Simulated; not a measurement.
# An F vacancy in perovskite CsCaF3, 39 atoms, charge +1

Aim: the barrier for an atom's jump, from a relaxed start and a climbing-image band; single points by other levels frame it (PBEsol and HSE06).

Method: density functional theory, PAW datasets, plane waves.

## 1. Starting point

39 atoms (8 Cs, 8 Ca, 23 F); a = 8.989 Å, b = 8.989 Å, c = 8.989 Å, α = 90.00°, β = 90.00°, γ = 90.00°. All atoms were shaken off their sites by about 0.02 Å along each axis. Defect site 1: (0.250, 0.250, 0.500).

Plan of the steps: (2) PBEsol relaxation at the single k point (¼, ¼, ¼), on 1 × NVIDIA GB300 Max-Q with 8 threads of Arm Neoverse-V2; (3) HSE06 single point at the single k point (¼, ¼, ¼), on 1 × NVIDIA GB300 Max-Q with 8 threads of Arm Neoverse-V2; (4) PBEsol band at the single k point (¼, ¼, ¼), on 1 × NVIDIA GB300 Max-Q with 8 threads of Arm Neoverse-V2; (5) HSE06 single point at the single k point (¼, ¼, ¼), on 1 × NVIDIA GB300 Max-Q with 8 threads of Arm Neoverse-V2.

## 2. PBEsol relaxation in the fixed cell

Input file in.yaml:

```yaml
crystal:
  lattice:
    - [8.988828, 0.000000, 0.000000]
    - [0.000000, 8.988828, 0.000000]
    - [0.000000, 0.000000, 8.988828]
  atoms:
    - { symbol: Cs, position: [0.997925, 0.003648, 0.000153] }
    - { symbol: Cs, position: [0.996720, 0.000113, 0.499229] }
    - { symbol: Cs, position: [0.996895, 0.500089, 0.997697] }
    - { symbol: Cs, position: [0.997167, 0.498700, 0.499565] }
    - { symbol: Cs, position: [0.496390, 0.001585, 0.002127] }
    - { symbol: Cs, position: [0.499895, 0.001176, 0.499229] }
    - { symbol: Cs, position: [0.498429, 0.503015, 0.999628] }
    - { symbol: Cs, position: [0.494001, 0.503910, 0.499475] }
    - { symbol: Ca, position: [0.249073, 0.249004, 0.250175] }
    - { symbol: Ca, position: [0.249844, 0.247665, 0.746268] }
    - { symbol: Ca, position: [0.250602, 0.752747, 0.252404] }
    - { symbol: Ca, position: [0.252588, 0.754099, 0.750390] }
    - { symbol: Ca, position: [0.750522, 0.249818, 0.249644] }
    - { symbol: Ca, position: [0.746470, 0.247171, 0.752005] }
    - { symbol: Ca, position: [0.751088, 0.752313, 0.250291] }
    - { symbol: Ca, position: [0.747980, 0.749832, 0.747778] }
    - { symbol: F, position: [0.248159, 0.250369, 0.997558] }
    - { symbol: F, position: [0.250398, 0.749542, 0.002130] }
    - { symbol: F, position: [0.252746, 0.748169, 0.501312] }
    - { symbol: F, position: [0.747747, 0.247634, 0.003002] }
    - { symbol: F, position: [0.750426, 0.251859, 0.502317] }
    - { symbol: F, position: [0.751050, 0.752789, 0.996471] }
    - { symbol: F, position: [0.750996, 0.749337, 0.499778] }
    - { symbol: F, position: [0.999982, 0.254840, 0.247408] }
    - { symbol: F, position: [0.997850, 0.250425, 0.751290] }
    - { symbol: F, position: [0.997655, 0.750275, 0.250190] }
    - { symbol: F, position: [0.996628, 0.752098, 0.748856] }
    - { symbol: F, position: [0.497083, 0.251769, 0.247865] }
    - { symbol: F, position: [0.499342, 0.249147, 0.749430] }
    - { symbol: F, position: [0.496872, 0.748821, 0.251459] }
    - { symbol: F, position: [0.500353, 0.747694, 0.749135] }
    - { symbol: F, position: [0.251414, 0.999397, 0.251047] }
    - { symbol: F, position: [0.247526, 0.001157, 0.750001] }
    - { symbol: F, position: [0.252396, 0.496626, 0.250406] }
    - { symbol: F, position: [0.250309, 0.500249, 0.748334] }
    - { symbol: F, position: [0.751138, 0.998685, 0.248827] }
    - { symbol: F, position: [0.752684, 0.999001, 0.750975] }
    - { symbol: F, position: [0.748952, 0.498053, 0.250780] }
    - { symbol: F, position: [0.753271, 0.502373, 0.748432] }
  symmetry: { detect: false }
kpoints:
  mp_grid: { grid: [1, 1, 1], shift: [0.25, 0.25, 0.25] }
hamiltonian:
  xc: pbesol
total_charge: 1
scf:
  occupations: { method: fermi_dirac, width: 0.01 }
relax:
  f_tol: 0.03
  max_steps: 80
  escape_saddle: false
  adjacent_minimum: "off"
output:
  forces: true
  eigenvalues: true
  populations: true
  charged_corrections: { epsilon: 8 }
```

Started as:

```console
$ dft run in.yaml --threads 8 --pin off --max-ram 118750MiB --runs-dir r --events-out ev --progress --plain --backend cuda --devices 0,
```

From the report of the run (the log itself wasn't saved):

```csv
item,value
plane waves,14147
k points,1
bands,195
electrons,312
SCF iterations of the last step,6
free energy (eV),-77523.1366
E at zero smearing (eV),-77523.1366
Fermi energy (eV),5.835
largest force (eV/Å),0.002 on atom 9
monopole term (eV),0.284
```

Wall time 3.7 s (1 × NVIDIA GB300 Max-Q with 8 threads of Arm Neoverse-V2, shared host); peak host memory 1.8 GiB.

The walk:

```csv
accepted step,energy change (eV),largest force component (eV/Å),SCF cycles
1,0.000,1.734,7
2,-0.632,0.281,6
3,-0.674,0.225,6
4,-0.719,0.057,6
5,-0.720,0.002,6
```

Largest shifts, less the median shift:

```csv
atom,shift (Å),dx,dy,dz
F24,0.171,0.050,-0.045,0.158
F25,0.165,0.069,-0.007,-0.150
F28,0.155,-0.016,-0.017,0.153
Ca10,0.153,0.005,0.018,0.152
F33,0.146,0.025,0.033,-0.140
Cs8,0.143,0.137,0.042,0.004
F29,0.139,-0.036,0.005,-0.134
F32,0.137,-0.008,0.050,0.128
```

Neighbours of the vacant site, before and after:

```csv
atom,before (Å),after (Å),own shift (Å)
Ca10,2.214,2.366,0.155
Ca9,2.246,2.370,0.125
F29,3.170,3.043,0.142
F33,3.171,3.045,0.146
F32,3.175,3.046,0.141
F28,3.173,3.047,0.156
F35,3.169,3.052,0.130
F25,3.200,3.053,0.161
```

At the single k point (¼, ¼, ¼) the filled levels end at 2.672 eV and the empty ones begin at 8.995 eV, a spacing of 6.32 eV.

## 3. HSE06 single point

Input file in.yaml:

```yaml
crystal:
  lattice:
    - [8.988828, 0.000000, 0.000000]
    - [0.000000, 8.988828, 0.000000]
    - [0.000000, 0.000000, 8.988828]
  atoms:
    - { symbol: Cs, position: [0.993466, 0.994667, 0.999806] }
    - { symbol: Cs, position: [0.990409, 0.991550, 0.499648] }
    - { symbol: Cs, position: [0.993601, 0.506072, 0.999833] }
    - { symbol: Cs, position: [0.990459, 0.509190, 0.499824] }
    - { symbol: Cs, position: [0.504936, 0.994724, 0.999824] }
    - { symbol: Cs, position: [0.508069, 0.991582, 0.499848] }
    - { symbol: Cs, position: [0.504967, 0.506140, 0.999820] }
    - { symbol: Cs, position: [0.508080, 0.509216, 0.499966] }
    - { symbol: Ca, position: [0.249273, 0.250414, 0.236382] }
    - { symbol: Ca, position: [0.249227, 0.250312, 0.763247] }
    - { symbol: Ca, position: [0.249263, 0.750416, 0.251731] }
    - { symbol: Ca, position: [0.249225, 0.750400, 0.747947] }
    - { symbol: Ca, position: [0.749236, 0.250443, 0.251690] }
    - { symbol: Ca, position: [0.749257, 0.250374, 0.747918] }
    - { symbol: Ca, position: [0.749232, 0.750399, 0.248705] }
    - { symbol: Ca, position: [0.749260, 0.750396, 0.750944] }
    - { symbol: F, position: [0.249200, 0.250075, 0.999815] }
    - { symbol: F, position: [0.249321, 0.750588, 0.999843] }
    - { symbol: F, position: [0.249132, 0.750176, 0.499840] }
    - { symbol: F, position: [0.749232, 0.250298, 0.999800] }
    - { symbol: F, position: [0.749229, 0.250571, 0.499803] }
    - { symbol: F, position: [0.749172, 0.750508, 0.999826] }
    - { symbol: F, position: [0.749306, 0.750261, 0.499827] }
    - { symbol: F, position: [0.004371, 0.250476, 0.265004] }
    - { symbol: F, position: [0.004339, 0.250305, 0.734616] }
    - { symbol: F, position: [0.999307, 0.750412, 0.247516] }
    - { symbol: F, position: [0.999296, 0.750439, 0.752151] }
    - { symbol: F, position: [0.494161, 0.250513, 0.264941] }
    - { symbol: F, position: [0.494121, 0.250294, 0.734612] }
    - { symbol: F, position: [0.499196, 0.750350, 0.247678] }
    - { symbol: F, position: [0.499190, 0.750438, 0.751977] }
    - { symbol: F, position: [0.249386, 0.005553, 0.265283] }
    - { symbol: F, position: [0.249150, 0.005460, 0.734456] }
    - { symbol: F, position: [0.249323, 0.495322, 0.264849] }
    - { symbol: F, position: [0.249174, 0.495245, 0.734806] }
    - { symbol: F, position: [0.749197, 0.000478, 0.247717] }
    - { symbol: F, position: [0.749287, 0.000435, 0.751931] }
    - { symbol: F, position: [0.749219, 0.500373, 0.247454] }
    - { symbol: F, position: [0.749299, 0.500329, 0.752180] }
  symmetry: { detect: false }
kpoints:
  mp_grid: { grid: [1, 1, 1], shift: [0.25, 0.25, 0.25] }
hamiltonian:
  xc: hse06
total_charge: 1
scf:
  occupations: { method: fermi_dirac, width: 0.01 }
output:
  forces: true
  eigenvalues: true
  populations: true
  charged_corrections: { epsilon: 8 }
  eigenstates: { kpoints: [[0.25, 0.25, 0.25]], e_range: [-6.0, 6.0], localisation: true }
```

Started as:

```console
$ dft run in.yaml --threads 8 --pin off --max-ram 118750MiB --runs-dir r --events-out ev --progress --plain --backend cuda --devices 0,
```

The log of this run was not kept. Its report gave:

```csv
item,value
plane waves,14147
k points,1
bands,195
electrons,312
SCF iterations,16
outer exchange loops,2
free energy (eV),-78612.0268
E at zero smearing (eV),-78612.0268
Fermi energy (eV),5.317
largest force (eV/Å),0.063 on atom 9
monopole term (eV),0.284
```

It took 12 s on 1 × NVIDIA GB300 Max-Q with 8 threads of Arm Neoverse-V2, shared host; peak host memory 2.7 GiB.

At the single k point (¼, ¼, ¼) the filled levels end at 1.239 eV and the empty ones begin at 9.395 eV, a spacing of 8.16 eV.

Frontier states and how far they spread:

```csv
level (eV),spin,filling,atoms sharing it,main element,its share,largest atom
-0.12,both,2.00,12.6,F,0.95,F18 (0.15)
-0.10,both,2.00,18.9,F,0.97,–
-0.07,both,2.00,22.2,F,0.96,–
-0.06,both,2.00,19.0,F,0.92,–
-0.04,both,2.00,17.4,F,0.95,–
-0.04,both,2.00,17.7,F,0.95,–
0.00,both,2.00,10.2,F,0.92,F19 (0.20)
8.16,both,0.00,9.1,Ca,0.42,Ca9 (0.21)
```

The largest force by HSE06 is only 0.06 eV/Å (on Ca9), so the positions lie close to this level's own in this cell.

## 4. The band

Changes to in.yaml since step 3:

```diff
@@ -49,3 +49,3 @@
 hamiltonian:
-  xc: hse06
+  xc: pbesol
 total_charge: 1
@@ -53,7 +53,46 @@
   occupations: { method: fermi_dirac, width: 0.01 }
-output:
-  forces: true
-  eigenvalues: true
-  populations: true
-  charged_corrections: { epsilon: 8 }
-  eigenstates: { kpoints: [[0.25, 0.25, 0.25]], e_range: [-6.0, 6.0], localisation: true }
+neb:
+  images: 5
+  f_tol: 0.06
+  max_iterations: 90
+  relax_end_points: true
+  final_atoms:
+    - { symbol: Cs, position: [0.993466, 0.994667, 0.999806] }
+    - { symbol: Cs, position: [0.990409, 0.991550, 0.499648] }
+    - { symbol: Cs, position: [0.993601, 0.506072, 0.999833] }
+    - { symbol: Cs, position: [0.990459, 0.509190, 0.499824] }
+    - { symbol: Cs, position: [0.504936, 0.994724, 0.999824] }
+    - { symbol: Cs, position: [0.508069, 0.991582, 0.499848] }
+    - { symbol: Cs, position: [0.504967, 0.506140, 0.999820] }
+    - { symbol: Cs, position: [0.508080, 0.509216, 0.499966] }
+    - { symbol: Ca, position: [0.249273, 0.250414, 0.236382] }
+    - { symbol: Ca, position: [0.249227, 0.250312, 0.763247] }
+    - { symbol: Ca, position: [0.249263, 0.750416, 0.251731] }
+    - { symbol: Ca, position: [0.249225, 0.750400, 0.747947] }
+    - { symbol: Ca, position: [0.749236, 0.250443, 0.251690] }
+    - { symbol: Ca, position: [0.749257, 0.250374, 0.747918] }
+    - { symbol: Ca, position: [0.749232, 0.750399, 0.248705] }
+    - { symbol: Ca, position: [0.749260, 0.750396, 0.750944] }
+    - { symbol: F, position: [0.249200, 0.250075, 0.999815] }
+    - { symbol: F, position: [0.249321, 0.750588, 0.999843] }
+    - { symbol: F, position: [0.249132, 0.750176, 0.499840] }
+    - { symbol: F, position: [0.749232, 0.250298, 0.999800] }
+    - { symbol: F, position: [0.749229, 0.250571, 0.499803] }
+    - { symbol: F, position: [0.749172, 0.750508, 0.999826] }
+    - { symbol: F, position: [0.749306, 0.750261, 0.499827] }
+    - { symbol: F, position: [0.004371, 0.250476, 0.265004] }
+    - { symbol: F, position: [0.004339, 0.250305, 0.734616] }
+    - { symbol: F, position: [0.999307, 0.750412, 0.247516] }
+    - { symbol: F, position: [0.999296, 0.750439, 0.752151] }
+    - { symbol: F, position: [0.494161, 0.250513, 0.264941] }
+    - { symbol: F, position: [0.250000, 0.250000, 0.500000] }
+    - { symbol: F, position: [0.499196, 0.750350, 0.247678] }
+    - { symbol: F, position: [0.499190, 0.750438, 0.751977] }
+    - { symbol: F, position: [0.249386, 0.005553, 0.265283] }
+    - { symbol: F, position: [0.249150, 0.005460, 0.734456] }
+    - { symbol: F, position: [0.249323, 0.495322, 0.264849] }
+    - { symbol: F, position: [0.249174, 0.495245, 0.734806] }
+    - { symbol: F, position: [0.749197, 0.000478, 0.247717] }
+    - { symbol: F, position: [0.749287, 0.000435, 0.751931] }
+    - { symbol: F, position: [0.749219, 0.500373, 0.247454] }
+    - { symbol: F, position: [0.749299, 0.500329, 0.752180] }
```

Started as:

```console
$ dft run in.yaml --threads 8 --pin off --max-ram 118750MiB --runs-dir r --events-out ev --progress --plain --backend cuda --devices 0,
```

From the report of the run (the log itself wasn't saved):

```csv
item,value
plane waves,14147
k points,1
bands,195
electrons,312
SCF iterations of the last step,8
free energy (eV),-77522.6401
E at zero smearing (eV),-77522.6401
Fermi energy (eV),6.226
largest force (eV/Å),0.036 on atom 29
```

Wall time 19 s (1 × NVIDIA GB300 Max-Q with 8 threads of Arm Neoverse-V2, shared host); peak host memory 2.2 GiB.

The converged band, image by image:

```csv
image,path (Å),energy (eV),F29: x,y,z (Å)
0,0.00,0.000,4.442,2.250,6.603
1,0.55,0.089,4.290,2.249,6.195
2,1.11,0.359,3.974,2.250,5.774
3,1.66,0.496,3.604,2.251,5.379
4,2.21,0.360,3.210,2.252,5.010
5,2.76,0.090,2.790,2.252,4.695
6,3.31,0.000,2.381,2.251,4.543
```

At the highest image the nearest atoms to F29 are Ca10 at 2.11 Å, Cs8 at 2.75 Å, Cs6 at 2.75 Å, F33 at 3.03 Å, F35 at 3.03 Å.

The barrier read from these images is 0.50 eV, at the single k point (¼, ¼, ¼) in a cell of 39 atoms.

## 5. HSE06 single point

Input file in.yaml:

```yaml
crystal:
  lattice:
    - [8.988828, 0.000000, 0.000000]
    - [0.000000, 8.988828, 0.000000]
    - [0.000000, 0.000000, 8.988828]
  atoms:
    - { symbol: Cs, position: [0.996044, 0.992615, 0.003328] }
    - { symbol: Cs, position: [0.993511, 0.991210, 0.498057] }
    - { symbol: Cs, position: [0.996028, 0.508158, 0.003320] }
    - { symbol: Cs, position: [0.993573, 0.509517, 0.498264] }
    - { symbol: Cs, position: [0.501064, 0.991268, 0.005768] }
    - { symbol: Cs, position: [0.507076, 0.984013, 0.492104] }
    - { symbol: Cs, position: [0.501271, 0.509547, 0.005826] }
    - { symbol: Cs, position: [0.507257, 0.516759, 0.492273] }
    - { symbol: Ca, position: [0.257227, 0.250414, 0.243937] }
    - { symbol: Ca, position: [0.234931, 0.250384, 0.764397] }
    - { symbol: Ca, position: [0.248797, 0.750346, 0.254131] }
    - { symbol: Ca, position: [0.245857, 0.750385, 0.753487] }
    - { symbol: Ca, position: [0.752254, 0.250386, 0.247087] }
    - { symbol: Ca, position: [0.755427, 0.250358, 0.742104] }
    - { symbol: Ca, position: [0.751023, 0.750388, 0.248311] }
    - { symbol: Ca, position: [0.745216, 0.750427, 0.750555] }
    - { symbol: F, position: [0.266319, 0.250560, 0.003358] }
    - { symbol: F, position: [0.246767, 0.750321, 0.004904] }
    - { symbol: F, position: [0.245332, 0.750355, 0.503301] }
    - { symbol: F, position: [0.742042, 0.250326, 0.991342] }
    - { symbol: F, position: [0.751763, 0.250363, 0.496855] }
    - { symbol: F, position: [0.750054, 0.750439, 0.999412] }
    - { symbol: F, position: [0.756373, 0.750431, 0.499392] }
    - { symbol: F, position: [0.007993, 0.250445, 0.257398] }
    - { symbol: F, position: [0.995998, 0.250193, 0.732866] }
    - { symbol: F, position: [0.999931, 0.750336, 0.249266] }
    - { symbol: F, position: [0.994442, 0.750466, 0.752603] }
    - { symbol: F, position: [0.502477, 0.250413, 0.247465] }
    - { symbol: F, position: [0.400909, 0.250390, 0.598447] }
    - { symbol: F, position: [0.499949, 0.750342, 0.242975] }
    - { symbol: F, position: [0.496042, 0.750401, 0.753992] }
    - { symbol: F, position: [0.249606, 0.003791, 0.263790] }
    - { symbol: F, position: [0.239221, 0.002437, 0.760242] }
    - { symbol: F, position: [0.249624, 0.496982, 0.263807] }
    - { symbol: F, position: [0.239098, 0.498332, 0.760161] }
    - { symbol: F, position: [0.753458, 0.000104, 0.245884] }
    - { symbol: F, position: [0.735525, 0.003793, 0.749724] }
    - { symbol: F, position: [0.753451, 0.500671, 0.245883] }
    - { symbol: F, position: [0.735578, 0.496980, 0.749737] }
  symmetry: { detect: false }
kpoints:
  mp_grid: { grid: [1, 1, 1], shift: [0.25, 0.25, 0.25] }
hamiltonian:
  xc: hse06
total_charge: 1
scf:
  occupations: { method: fermi_dirac, width: 0.01 }
output:
  forces: true
  eigenvalues: true
  populations: true
  charged_corrections: { epsilon: 8 }
  eigenstates: { kpoints: [[0.25, 0.25, 0.25]], e_range: [-6.0, 6.0], localisation: true }
```

Started as:

```console
$ dft run in.yaml --threads 8 --pin off --max-ram 118750MiB --runs-dir r --events-out ev --progress --plain --backend cuda --devices 0,
```

The log of this run was not kept. Its report gave:

```csv
item,value
plane waves,14147
k points,1
bands,195
electrons,312
SCF iterations,15
outer exchange loops,2
free energy (eV),-78611.4601
E at zero smearing (eV),-78611.4601
Fermi energy (eV),5.808
largest force (eV/Å),0.087 on atom 14
monopole term (eV),0.284
```

It took 12 s on 1 × NVIDIA GB300 Max-Q with 8 threads of Arm Neoverse-V2, shared host; peak host memory 2.7 GiB.

Spacing of the frontier levels at the single k point (¼, ¼, ¼): 8.60 eV (1.506 to 10.110 eV).

The states next to the gap (eigenstates.tsv), from the top filled level:

```csv
level (eV),spin,filling,atoms sharing it,main element,its share,largest atom
-0.38,both,2.00,15.2,F,0.95,F18 (0.11)
-0.38,both,2.00,15.5,F,0.96,F38 (0.12)
-0.35,both,2.00,14.9,F,0.95,F19 (0.13)
-0.33,both,2.00,19.5,F,0.91,–
-0.31,both,2.00,16.6,F,0.91,F19 (0.12)
-0.27,both,2.00,10.5,F,0.90,F29 (0.20)
0.00,both,2.00,2.5,F,0.85,F29 (0.61)
8.60,both,0.00,14.7,F,0.51,F29 (0.16)
```

## 6. What came out

| level | time | top filled to lowest empty (eV) |
| --- | --- | --- |
| PBEsol, relaxation | 3.7 s (GPU) | 6.32 |
| HSE06 | 12 s (GPU) | 8.16 |
| HSE06, at the band's top | 12 s (GPU) | 8.60 |

| quantity | value |
| --- | --- |
| relaxation | 5 recorded steps, 0.72 eV gained |
| largest shift | 0.17 Å (F24) |
| barrier forwards, backwards | 0.50, 0.50 eV |
| jump | F by 2.91 Å |
| band iterations | 6 |
| top less start by HSE06 | 0.57 eV |

**In words.** Relaxation gains 0.72 eV, with shifts up to 0.17 Å (F24). The PBEsol barrier is 0.50 eV forwards and 0.50 eV back, about 19 times kT at 300 K, without charge corrections. The cell's size and k points aren't converged for it. The top is a first-order saddle. On the same two geometries HSE06 gives 0.57 eV. At the same k points, PBEsol gives a spacing 1.83 eV smaller than the 8.16 eV of HSE06. In a defect cell this spacing can involve defect levels, so it need not be the gap.
